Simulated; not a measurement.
**H on a two-dimensional sheet of PtS₂ of the 1H type: an adsorbate along a line and in height**

How does the energy of H on a two-dimensional sheet of PtS₂ of the 1H type (3 atoms of substrate and one adsorbate in a 1 × 1 cell) change over two coordinates at once? A grid of runs gives the map.

Method: DFT PBE+D3(BJ), scalar-relativistic, plane waves, PAW.

2 further runs of the same task are left out: 2 set aside as unsound or not needed. Runs told in other sessions of the task aren't counted.

## (1) Starting point

It takes space group P3m1 (No. 156, trigonal). Conventional cell: a = 3.428 Å, b = 3.428 Å, c = 19.835 Å, α = 90.00°, β = 90.00°, γ = 120.00°. Pt (site symmetry 3m) is surrounded by 6 S at 2.43 Å. S (site symmetry 3m) has 1 H at 1.51 Å and 3 Pt at 2.43 Å in its first shell of neighbours. S (site symmetry 3m) is surrounded by 3 Pt at 2.43 Å. H (site symmetry 3m) has 1 S at 1.51 Å in its first shell of neighbours.

Structure file:

```
Pt S H
1.0
     3.42846    0.00000    0.00000
    -1.71423    2.96914    0.00000
     0.00000    0.00000   19.83450
Pt S H
1 2 1
Direct
  0.00000 0.00000 0.27312
  0.33333 0.66667 0.34458
  0.33333 0.66667 0.20167
  0.33333 0.66667 0.42071
```

This is the geometry at the first point of the grid.

## (2) The grid

Atoms count from 1 in the order of the input.

H is moved along a line over the surface and along the normal, above a rigid substrate.

The axes are (1) position of H4 along the first surface vector, from above S2: 6 values from 0.00 to 2.86 Å, periodic; (2) height of H4 above the plane of S2: 8 values from −0.30 to 3.11 Å.

Nothing else is relaxed. Points are written as (first, second).

Of the runs on the grid, 8 are shown in the steps below; the others differ only in the two coordinates.

## (3) Grid point (0.00 Å, 1.51 Å)

The cell repeats along c, and a dipole correction in the vacuum removes the field between the copies.

Input file input.yaml:

```yaml
crystal:
  lattice:
    - [3.4284633561, 0.0, 0.0]
    - [-1.714231678, 2.9691363623, 0.0]
    - [0.0, 0.0, 19.8345035044]
  atoms:
    - { symbol: Pt, position: [0.0, 0.0, 0.2731226295] }
    - { symbol: S, position: [0.3333333333, 0.6666666667, 0.3445764853] }
    - { symbol: S, position: [0.3333333333, 0.6666666667, 0.2016687738] }
    - { symbol: H, position: [0.3333333333, 0.6666666667, 0.4207064474], spin: 1.0 }
basis:
  ecutwfc: 420
kpoints:
  mp_grid: { grid: [9, 9, 1] }
hamiltonian:
  xc: pbe
  pseudopotentials: { kind: paw, paw: { folder: soft_1 } }
  dispersion: d3bj
scf:
  occupations: { method: gaussian, width: 0.1 }
output:
  forces: true
  eigenvalues: true
  populations: true
magnetization:
  spin_polarized: true
efield:
  axis: 3
  dipole_correction: true
  ramp_width: 0.04
```

The run is started by

```console
$ dft run input.yaml --threads 1 --pin off --max-ram 3072MiB --backend cpu --events-out ev --progress --plain --runs-dir out
```

The program printed, cut to the lines that bear on the results:

```text
Warning: RAYON_NUM_THREADS=1 ignored (pool sized by the plan → 1); use --threads N
[...]
Pseudopotentials: kind: paw
Pseudopotential: Pt, paw, valence charge 18, recommended cutoff 420 eV (normal), <dir>
Pseudopotential: S, paw, valence charge 6, recommended cutoff 420 eV (normal), <dir>
Pseudopotential: H, paw, valence charge 1, recommended cutoff 420 eV (normal), <dir>
Functional definition: PBE
[...]
Crystal: 4 atoms, lattice volume = 201.907 Å³
Basis set: ecut = 420 eV, 3931 PW (Γ), exchange–correlation on 48×48×270 points (8 copies of the dense FFT grid, shifted against one another)
Bands: 20, of which v1, the nominal top of the filled ones, is band 16 counted from 1 (15 counted from 0)
Symmetry: 6 space group operations
k-points: 12 of 81 (time reversal used)
[...]
Starting moments: Σ|m| = 1 μB on 1 of 4 sites
[...]
SCF iter   1: F=—  HF=-14344.368749 eV  |F-HF|=—  |Δ(HF+E_count)|=         —  Δρ=2.61e-2 (↑2.09e-2 ↓2.61e-2)  dr2=4.88e0  dr2_m=1.97e-1  M=0.370 μB ∫|m|=0.543 μB  β_m=0.30  ethr=3.10e-3  p=0.000 e·Å  D=3.84e-6 V/Å  ΔV_dip=-0.00 eV  dr2_dipole=2.00e-1  V_vac-E_F(+/−)=4.63/4.63 eV  [...]
spin=Collinear: LDOS preconditioning applied to the charge; magnetization (m = ρ↑ − ρ↓) channel mixes plain (no charge-response kernel on spin).
[...]
spin-set hold released at iteration 9 (site moments contracting): the magnetisation degrees of freedom join the quasi-Newton model from the next iteration; the mixer history was flushed
[...]
density mixer auto → msr1: a metal under ldos (density of states about μ 1.29 of a free-electron gas's, 12 screened modes)
[...]
WARN: the starting moments were not kept: the SCF closed with an absolute magnetisation of 1.8e-5 μB, where they sum to 1 μB in size (1 site). That is at most 0.1 of that sum. Measured as dr2_m measures the in/out step, that magnetisation stands 5.5e-11 eV from none, at or under the [...]
SCF converged after 20 iterations
Magnetization: 0.0000 μB (15.5000 up, 15.5000 down)
Absolute magnetization: 0.0000 μB (∫|ρ↑−ρ↓|, with the PAW one-centre terms)
Spin contamination: 0.0000 ħ² per cell (⟨S²⟩ above its minimum at these occupations)
Per-site moments (μB) at R_I (Å): [(6.228980980807228e-6, 1.0042255402623028), (2.1105004080302965e-7, 0.6228750000256948), (3.049871077814744e-6, 1.0042255402623028), (2.094051759994754e-6, 0.6228750000256948)]
Free energy (F): -14344.145330 eV
[...]
E sigma→0 (E₀):  -14344.136314 eV
Entropy (-TS):   -0.018033 eV (-4.508 meV/atom)
Fermi energy:    -0.024389 eV
Dipole field:    D = 0.092408 V/Å  (p = 0.103110 e·Å, saw-weighted, corrected)
Work function:   Φ+ = 3.6095 eV   Φ− = 5.4424 eV
Levels:          The Fermi level and band energies are counted from a zero that moves with the ramp; work functions are not
[...]
--- Forces (eV/Å), atoms counted from 1 ---
  atom   1  Pt     0.00000000     0.00000000    -0.41056913
  atom   2  S     -0.00000000    -0.00000000     2.04967655
  atom   3  S      0.00000000    -0.00000000    -0.21143808
  atom   4  H      0.00000000    -0.00000000    -1.42765222
[...]
--- Band table (eV; the first three rows and the last of 24) ---
  k-point 0 ↑: bands = ["-99.0676", "-53.4336", "-53.1484", "-53.1484", "-15.6446", "-13.7752", "-8.1257", "-5.4274", "-5.4274", "-4.6129", "-4.6095", "-4.6095", "-2.1588", "0.0560", "0.0560", "0.6617", "0.6617", "1.4875", "3.3289", "3.8422"]
[...]
--- Löwdin populations: 4 sites ---
  site symbol       q [e]    m [muB]
     0     Pt     17.4414     0.0000
     1      S      6.1474    -0.0000
     2      S      6.1746     0.0000
     3      H      0.9421     0.0000
  spilling = 0.009499 (of n_electrons = 31.000000)
```

It took 20 s on 1 thread of Arm Neoverse V2, shared host; peak memory 0.4 GiB.

From the log: work function 3.61 eV (top face), 5.44 eV (bottom face); dipole along +c 0.103 e·Å per cell.

## (4) Point (0.00 Å, 2.41 Å)

Changes to input.yaml since step 3:

```diff
@@ -9,3 +9,3 @@
     - { symbol: S, position: [0.3333333333, 0.6666666667, 0.2016687738] }
-    - { symbol: H, position: [0.3333333333, 0.6666666667, 0.4207064474], spin: 1.0 }
+    - { symbol: H, position: [0.3333333333, 0.6666666667, 0.4660819215], spin: 1.0 }
 basis:
```

The run is started by

```console
$ dft run input.yaml --threads 1 --pin off --max-ram 3072MiB --backend cpu --events-out ev --progress --plain --runs-dir out
```

The program printed, cut to the lines that bear on the results:

```text
Warning: RAYON_NUM_THREADS=1 ignored (pool sized by the plan → 1); use --threads N
[...]
Pseudopotentials: kind: paw
Pseudopotential: Pt, paw, valence charge 18, recommended cutoff 420 eV (normal), <dir>
Pseudopotential: S, paw, valence charge 6, recommended cutoff 420 eV (normal), <dir>
Pseudopotential: H, paw, valence charge 1, recommended cutoff 420 eV (normal), <dir>
Functional definition: PBE
[...]
Crystal: 4 atoms, lattice volume = 201.907 Å³
Basis set: ecut = 420 eV, 3931 PW (Γ), exchange–correlation on 48×48×270 points (8 copies of the dense FFT grid, shifted against one another)
Bands: 20, of which v1, the nominal top of the filled ones, is band 16 counted from 1 (15 counted from 0)
Symmetry: 6 space group operations
k-points: 12 of 81 (time reversal used)
[...]
Starting moments: Σ|m| = 1 μB on 1 of 4 sites
[...]
Dipole field:    D = -0.006595 V/Å  (p = -0.007358 e·Å, saw-weighted, corrected)
Work function:   Φ+ = 5.4056 eV   Φ− = 5.2748 eV
Levels:          The Fermi level and band energies are counted from a zero that moves with the ramp; work functions are not
[...]
--- Forces (eV/Å), atoms counted from 1 ---
  atom   1  Pt     0.00000000     0.00000000     0.29314605
  atom   2  S     -0.00000000     0.00000000     0.28208920
  atom   3  S     -0.00000000    -0.00000000    -0.09820413
  atom   4  H      0.00000000    -0.00000000    -0.47695790
[...]
--- Band table (eV; the first three rows and the last of 24) ---
  k-point 0 ↑: bands = ["-99.9146", "-54.3326", "-53.9333", "-53.9333", "-15.9388", "-14.0345", "-7.5590", "-6.0742", "-6.0742", "-5.3372", "-5.3372", "-4.2821", "-2.9848", "-1.6051", "-0.3255", "-0.3255", "0.0448", "0.0448", "2.6745", "4.1578"]
[...]
--- Löwdin populations: 4 sites ---
  site symbol       q [e]    m [muB]
     0     Pt     17.3769    -0.0207
     1      S      6.1447    -0.2071
     2      S      6.1970     0.0599
     3      H      1.0204     0.7946
  spilling = 0.008416 (of n_electrons = 31.000000)
```

Wall time 14 s (1 thread of Arm Neoverse V2, shared host); peak memory 0.4 GiB.

Read from this run: work function 5.41 eV (top face), 5.27 eV (bottom face); dipole along +c -0.007 e·Å per cell.

## (5) Grid point (0.00 Å, 1.06 Å)

Changes to input.yaml since step 4:

```diff
@@ -9,3 +9,3 @@
     - { symbol: S, position: [0.3333333333, 0.6666666667, 0.2016687738] }
-    - { symbol: H, position: [0.3333333333, 0.6666666667, 0.4660819215], spin: 1.0 }
+    - { symbol: H, position: [0.3333333333, 0.6666666667, 0.3980187103], spin: 1.0 }
 basis:
```

The run is started by

```console
$ dft run input.yaml --threads 1 --pin off --max-ram 3072MiB --backend cpu --events-out ev --progress --plain --runs-dir out
```

The program printed, cut to the lines that bear on the results:

```text
[...]
WARN: the starting moments were not kept: the SCF closed with an absolute magnetisation of 1.6e-5 μB, where they sum to 1 μB in size (1 site). That is at most 0.1 of that sum. Measured as dr2_m measures the in/out step, that magnetisation stands 3.0e-11 eV from none, at or under the [...]
SCF converged after 18 iterations
Magnetization: 0.0000 μB (15.5000 up, 15.5000 down)
Absolute magnetization: 0.0000 μB (∫|ρ↑−ρ↓|, with the PAW one-centre terms)
Spin contamination: 0.0000 ħ² per cell (⟨S²⟩ above its minimum at these occupations)
Per-site moments (μB) at R_I (Å): [(2.6571716369776816e-6, 1.0042255402623028), (-2.3692014767999793e-7, 0.4372499996062417), (5.04921620870281e-6, 1.0042255402623028), (1.8925464893737934e-7, 0.4372499996062417)]
Free energy (F): -14342.244119 eV
[...]
E sigma→0 (E₀):  -14342.237952 eV
Entropy (-TS):   -0.012334 eV (-3.083 meV/atom)
Fermi energy:    0.299099 eV
Dipole field:    D = 0.124124 V/Å  (p = 0.138498 e·Å, saw-weighted, corrected)
Work function:   Φ+ = 2.8566 eV   Φ− = 5.3186 eV
Levels:          The Fermi level and band energies are counted from a zero that moves with the ramp; work functions are not
[...]
--- Forces (eV/Å), atoms counted from 1 ---
  atom   1  Pt     0.00000000    -0.00000000    -0.65406022
  atom   2  S     -0.00000000    -0.00000000   -15.78570947
  atom   3  S     -0.00000000    -0.00000000    -0.19478099
  atom   4  H     -0.00000000     0.00000000    16.63454424
[...]
--- Band table (eV; the first three rows and the last of 24) ---
  k-point 0 ↑: bands = ["-98.8373", "-53.2518", "-52.8923", "-52.8923", "-16.3539", "-14.0117", "-8.9586", "-5.1624", "-5.1624", "-4.6185", "-4.3908", "-4.3908", "-1.9370", "0.1680", "0.1680", "0.8583", "0.8583", "2.2049", "3.4503", "4.0219"]
[...]
--- Löwdin populations: 4 sites ---
  site symbol       q [e]    m [muB]
     0     Pt     17.4475     0.0000
     1      S      6.1714    -0.0000
     2      S      6.1480     0.0000
     3      H      0.8676     0.0000
  spilling = 0.011788 (of n_electrons = 31.000000)
```

It took 19 s on 1 thread of Arm Neoverse V2, shared host; peak memory 0.4 GiB.

Read from this run: work function 2.86 eV (top face), 5.32 eV (bottom face); dipole along +c 0.138 e·Å per cell.

## (6) Grid point (0.00 Å, 1.91 Å)

Changes to input.yaml since step 5:

```diff
@@ -9,3 +9,3 @@
     - { symbol: S, position: [0.3333333333, 0.6666666667, 0.2016687738] }
-    - { symbol: H, position: [0.3333333333, 0.6666666667, 0.3980187103], spin: 1.0 }
+    - { symbol: H, position: [0.3333333333, 0.6666666667, 0.4408733247], spin: 1.0 }
 basis:
```

The run is started by

```console
$ dft run input.yaml --threads 1 --pin off --max-ram 3072MiB --backend cpu --events-out ev --progress --plain --runs-dir out
```

The program printed, cut to the lines that bear on the results:

```text
Warning: RAYON_NUM_THREADS=1 ignored (pool sized by the plan → 1); use --threads N
[...]
Pseudopotentials: kind: paw
Pseudopotential: Pt, paw, valence charge 18, recommended cutoff 420 eV (normal), <dir>
Pseudopotential: S, paw, valence charge 6, recommended cutoff 420 eV (normal), <dir>
Pseudopotential: H, paw, valence charge 1, recommended cutoff 420 eV (normal), <dir>
Functional definition: PBE
[...]
Crystal: 4 atoms, lattice volume = 201.907 Å³
Basis set: ecut = 420 eV, 3931 PW (Γ), exchange–correlation on 48×48×270 points (8 copies of the dense FFT grid, shifted against one another)
Bands: 20, of which v1, the nominal top of the filled ones, is band 16 counted from 1 (15 counted from 0)
Symmetry: 6 space group operations
k-points: 12 of 81 (time reversal used)
[...]
Starting moments: Σ|m| = 1 μB on 1 of 4 sites
[...]
Dipole field:    D = 0.022678 V/Å  (p = 0.025304 e·Å, saw-weighted, corrected)
Work function:   Φ+ = 4.9448 eV   Φ− = 5.3945 eV
Levels:          The Fermi level and band energies are counted from a zero that moves with the ramp; work functions are not
[...]
--- Forces (eV/Å), atoms counted from 1 ---
  atom   1  Pt     0.00000000     0.00000000    -0.17969789
  atom   2  S     -0.00000000     0.00000000     2.24867923
  atom   3  S      0.00000000    -0.00000000    -0.07594429
  atom   4  H      0.00000000    -0.00000000    -1.99302753
[...]
--- Band table (eV; the first three rows and the last of 24) ---
  k-point 0 ↑: bands = ["-99.6683", "-54.0446", "-53.7453", "-53.7453", "-15.8946", "-14.0302", "-7.7655", "-5.9460", "-5.9460", "-5.1620", "-5.1620", "-4.5236", "-2.7441", "-0.2729", "-0.2729", "-0.0856", "0.1377", "0.1377", "2.8465", "4.2210"]
[...]
--- Löwdin populations: 4 sites ---
  site symbol       q [e]    m [muB]
     0     Pt     17.4123     0.1521
     1      S      6.1167    -0.0379
     2      S      6.1897     0.1756
     3      H      1.0144     0.1979
  spilling = 0.008609 (of n_electrons = 31.000000)
```

Wall time 18 s (1 thread of Arm Neoverse V2, shared host); peak memory 0.41 GiB.

Read from this run: work function 4.94 eV (top face), 5.39 eV (bottom face); dipole along +c 0.025 e·Å per cell.

[end of part 1 of 2]
